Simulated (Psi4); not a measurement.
**C2H3BFN (SMILES FB1C=NC1) at DSD-PBEP86/def2-SVP (density fitting for correlation)**

What is the vertical singlet–triplet gap of C2H3BFN at DSD-PBEP86/def2-SVP (density fitting for correlation)? 

The calculation is run with Psi4 1.11.

1 further run of the same task is left out (set aside as unsound or not needed). Runs told in other sessions of the task aren't counted.

## 1. Starting point

C2H3BFN has 8 atoms, charge 0, and is taken as a singlet. SMILES: `FB1C=NC1`. The coordinates come from a PBE0-D4/def2-TZVP relaxation.

Bond lengths: F1–B2 1.312 Å, B2–C3 1.553 Å, C3–N4 1.291 Å, B2–C5 1.580 Å, N4–C5 1.510 Å, C3–H6 1.087 Å, C5–H7 1.093 Å, C5–H8 1.090 Å. Some angles: F1–B2–C3 135.6°, F1–B2–C5 135.3°, C3–B2–C5 86.1°, B2–C3–N4 90.7°, C3–N4–C5 99.2°, B2–C5–N4 82.2°, B2–C3–H6 145.8°, N4–C3–H6 122.6°, B2–C5–H7 120.5°, B2–C5–H8 118.9°.

## 2. A single-point energy at DSD-PBEP86/def2-SVP (density fitting for correlation)

c2h3bfn.in

```
memory 2200 mb

molecule {
  0 1
  F      0.40288961    -1.90352113     3.62525060
  B     -0.04554240    -0.57598852     1.58018899
  C      0.60282263     2.13255593     0.65346729
  N      0.57428777     1.37685445    -1.66522666
  C     -0.57013037    -1.21055856    -1.28936013
  H      1.24060520     4.00792014     1.19789739
  H      0.48584859    -2.70741062    -2.24159313
  H     -2.51635931    -1.22775506    -1.96588209
  units au
  symmetry c1
  no_reorient
  no_com
}

set basis def2-SVP
set puream true
set e_convergence 1e-09
set d_convergence 1e-08
set scf_type pk
set dft_radial_points 99
set dft_spherical_points 590
set num_frozen_docc 5

E, wfn = energy("dsd-pbep86", return_wfn=True)
```

Started as:

```sh
$ psi4 -i c2h3bfn.in -o c2h3bfn.out -n 1
```

c2h3bfn.out:

```text
[...]
  Running in c1 symmetry.
[...]
  Nuclear repulsion =  145.302480544955358
[...]
  Multiplicity = 1
[...]
  Nalpha       = 18
  Nbeta        = 18
[...]
    Number of basis functions: 85
[...]
   @RKS iter   1:  -256.30579929588345   -5.50847e-01   4.84969e-03 DIIS/ADIIS
[...]
   @RKS iter  13:  -256.39417641654319   -2.29079e-11   7.87183e-09 DIIS
[...]
    Orbital Energies [Eh]
    ---------------------
    Doubly Occupied:
       1A    -25.754458     2A    -15.163188     3A    -10.900072
       4A    -10.881913     5A     -7.382496     6A     -1.475839
       7A     -1.159181     8A     -0.850661     9A     -0.737399
      10A     -0.685458    11A     -0.645721    12A     -0.631305
      13A     -0.622445    14A     -0.557087    15A     -0.527421
      16A     -0.424911    17A     -0.404706    18A     -0.362982
[...]
  @RKS Final Energy:  -256.39417641654319
   => Energetics <=
    Nuclear Repulsion Energy =            145.3024805449553583
    One-Electron Energy =                -638.2645709247121886
    Two-Electron Energy =                 246.0690807294570277
    DFT Exchange-Correlation Energy =      -9.5011667662433901
    Empirical Dispersion Energy =           0.0000000000000000
    VV10 Nonlocal Energy =                  0.0000000000000000
    Total Energy =                       -256.3941764165431891
[...]
 Multipole Moments:
 ------------------------------------------------------------------------------------
     Multipole            Electronic (a.u.)      Nuclear  (a.u.)        Total (a.u.)
 ------------------------------------------------------------------------------------
 L = 1.  Multiply by 2.5417464519 to convert [e a0] to [Debye]
 Dipole X            :         -7.1056797            6.8245569           -0.2811228
 Dipole Y            :          4.7245314           -4.7689129           -0.0443816
 Dipole Z            :        -21.8366584           22.0466789            0.2100204
 Magnitude           :                                                    0.3537065
[...]
```

Run time: 19 s. Hardware: 1 thread of Intel Xeon Platinum 8259CL at 2.50GHz (Skylake/Cascade Lake), shared host; peak memory 1.2 GiB.

## 3. The triplet, same level

c2h3bfn.dat

```
memory 2200 mb

molecule mol {
  0 3
  F      0.213200    -1.007300     1.918400
  B     -0.024100    -0.304800     0.836200
  C      0.319000     1.128500     0.345800
  N      0.303900     0.728600    -0.881200
  C     -0.301700    -0.640600    -0.682300
  H      0.656500     2.120900     0.633900
  H      0.257100    -1.432700    -1.186200
  H     -1.331600    -0.649700    -1.040300
  symmetry c1
}

set globals {
  basis                def2-SVP
  reference            uks
  puream               true
  e_convergence        1e-09
  d_convergence        1e-08
  scf_type             pk
  dft_radial_points    99
  dft_spherical_points 590
  num_frozen_docc      5
  maxiter              100
}

e_tot, wfn = energy("dsd-pbep86", return_wfn=True)
```

Started as:

```sh
$ psi4 -n 1 c2h3bfn.dat c2h3bfn.out
```

c2h3bfn.out:

```text
[...]
  Running in c1 symmetry.
[...]
  Nuclear repulsion =  145.302480494240513
[...]
  Multiplicity = 3
[...]
  Nalpha       = 19
  Nbeta        = 17
[...]
    Number of basis functions: 85
[...]
   @UKS iter   1:  -256.19441838887195   -4.39466e-01   4.95182e-03 DIIS/ADIIS
[...]
   @UKS iter  21:  -256.29394492824849   -2.89901e-12   4.54017e-09 DIIS
[...]
   @S^2 Observed:                2.013541930E+00
[...]
    Orbital Energies [Eh]
    ---------------------
    Alpha Occupied:
       1A    -25.735414     2A    -15.204225     3A    -10.906286
       4A    -10.881880     5A     -7.365224     6A     -1.459212
       7A     -1.197899     8A     -0.867467     9A     -0.772612
      10A     -0.688543    11A     -0.663445    12A     -0.621806
      13A     -0.620218    14A     -0.589653    15A     -0.549960
      16A     -0.466023    17A     -0.450218    18A     -0.422162
      19A     -0.235494
    Alpha Virtual:
      20A      0.102744    21A      0.141765    22A      0.186794
      23A      0.192508    24A      0.203010    25A      0.215211
[...]
  @UKS Final Energy:  -256.29394492824849
   => Energetics <=
    Nuclear Repulsion Energy =            145.3024804942405126
    One-Electron Energy =                -638.1979298212195317
    Two-Electron Energy =                 246.1051084382895624
    DFT Exchange-Correlation Energy =      -9.5036040395590398
    Empirical Dispersion Energy =           0.0000000000000000
    VV10 Nonlocal Energy =                  0.0000000000000000
    Total Energy =                       -256.2939449282484929
  UHF NO Occupations:
  HONO-2 :   17  A 1.9965928
  HONO-1 :   18  A 1.0000000
[...]
 Multipole Moments:
 ------------------------------------------------------------------------------------
     Multipole            Electronic (a.u.)      Nuclear  (a.u.)        Total (a.u.)
 ------------------------------------------------------------------------------------
 L = 1.  Multiply by 2.5417464519 to convert [e a0] to [Debye]
 Dipole X            :          0.4033282           -0.6714293           -0.2681011
 Dipole Y            :         -1.3182932            1.3570595            0.0387662
 Dipole Z            :          3.8849189           -4.4530754           -0.5681566
 Magnitude           :                                                    0.6294306
[...]
```

It took 38 s on 1 thread of Intel Xeon Platinum 8259CL at 2.50GHz (Skylake/Cascade Lake), shared host; peak memory 1.2 GiB.

## 4. What came out

Level: DSD-PBEP86/def2-SVP (density fitting for correlation), 5 core orbitals frozen.

```
                                                         quantity          value
                                            singlet: total energy  -256.75530 Eh
                       singlet: HOMO energy (SCF part's orbitals)       -9.88 eV
                       singlet: LUMO energy (SCF part's orbitals)        0.83 eV
                     singlet: HOMO–LUMO gap (SCF part's orbitals)       10.70 eV
                                            triplet: total energy  -256.63707 Eh
triplet: HOMO energy (SCF part's orbitals) (highest over α and β)       -6.41 eV
 triplet: LUMO energy (SCF part's orbitals) (lowest over α and β)       -1.32 eV
                                                    triplet: ⟨S²⟩          2.014
                 vertical energy of the triplet above the singlet       3.217 eV
```

In words: At this shape the triplet lies 3.22 eV (74 kcal/mol) above the singlet. With no_com the log's rotational constants are taken about the origin, not the centre of mass, so they aren't the molecule's.
